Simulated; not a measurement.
# Ta2CF2: the cost of one run

Program: an electronic-structure code. Level of theory: DFT PBE+D3(BJ), scalar-relativistic, plane waves, PAW. These are calculated values, not measurements.

18 further runs of the same task are left out: 18 set aside as unsound or not needed.

**1. Starting point**

The structure is trigonal, space group P-3m1 (No. 164). Conventional cell: a = 2.859 Å, b = 2.859 Å, c = 34.000 Å, α = 90.00°, β = 90.00°, γ = 120.00°. Ta (site symmetry 3m) has 3 C at 2.10 Å and 3 F at 2.16 Å as nearest neighbours. C (site symmetry -3m) has 6 Ta at 2.10 Å as nearest neighbours. F (site symmetry 3m) has 3 Ta at 2.16 Å as nearest neighbours.

Coordinates:

```xyz
5
Lattice="2.8590 0.0000 0.0000 -1.4295 2.4760 0.0000 0.0000 0.0000 34.0000" Properties=species:S:1:pos:R:3 pbc="T T T"
Ta    0.0000    1.6506   18.3041
Ta    1.4295    0.8253   15.6959
C     0.0000    0.0000   17.0000
F     0.0000    0.0000   19.6980
F     0.0000    0.0000   14.3020
```

This is the geometry of the first run shown, built on a cell relaxed beforehand with the same method.

**2. What is varied**

Atoms count from 1 in the order of the input.

The lattice constant and the thickness of a sheet are varied, nothing relaxed.

First coordinate, lattice constant a of the sheet (both vectors scaled alike): 7 values from 2.859 to 3.097 Å. Second coordinate, thickness: height of F4 above F5, all heights scaled alike: 7 values from 5.299 to 5.881 Å.

Nothing else is relaxed. Points are written as (first, second).

**3. Grid point (2.859 Å, 5.396 Å)**

The sheet is isolated along c: the input cuts the Coulomb interaction between periodic copies.

input.yaml

```yaml
crystal:
  lattice:
    - [2.859, 0.0, 0.0]
    - [-1.4295, 2.4759666294, 0.0]
    - [0.0, 0.0, 34.0]
  atoms:
    - { symbol: Ta, position: [0.3333333333, 0.6666666667, 0.5383547361] }
    - { symbol: Ta, position: [0.6666666667, 0.3333333333, 0.4616452639] }
    - { symbol: C, position: [0.0, 0.0, 0.5] }
    - { symbol: F, position: [0.0, 0.0, 0.5793529412] }
    - { symbol: F, position: [0.0, 0.0, 0.4206470588] }
  periodic: [true, true, false]
basis:
  ecutwfc: 420
kpoints:
  mp_grid: { grid: [15, 15, 1] }
hamiltonian:
  xc: pbe
  dispersion: d3bj
scf:
  occupations: { method: gaussian, width: 0.1 }
output:
  forces: true
  stress: true
  eigenvalues: true
```

Started as:

```
> dft run input.yaml --threads 1 --pin off --max-ram 3072MiB --backend cpu --events-out ev --progress --plain --runs-dir out
```

Q: Estimate wall time and peak memory on 1 thread of Intel Xeon 6975P-C (Granite Rapids), shared host.

About 6 s, with a peak of 0.57 GiB.
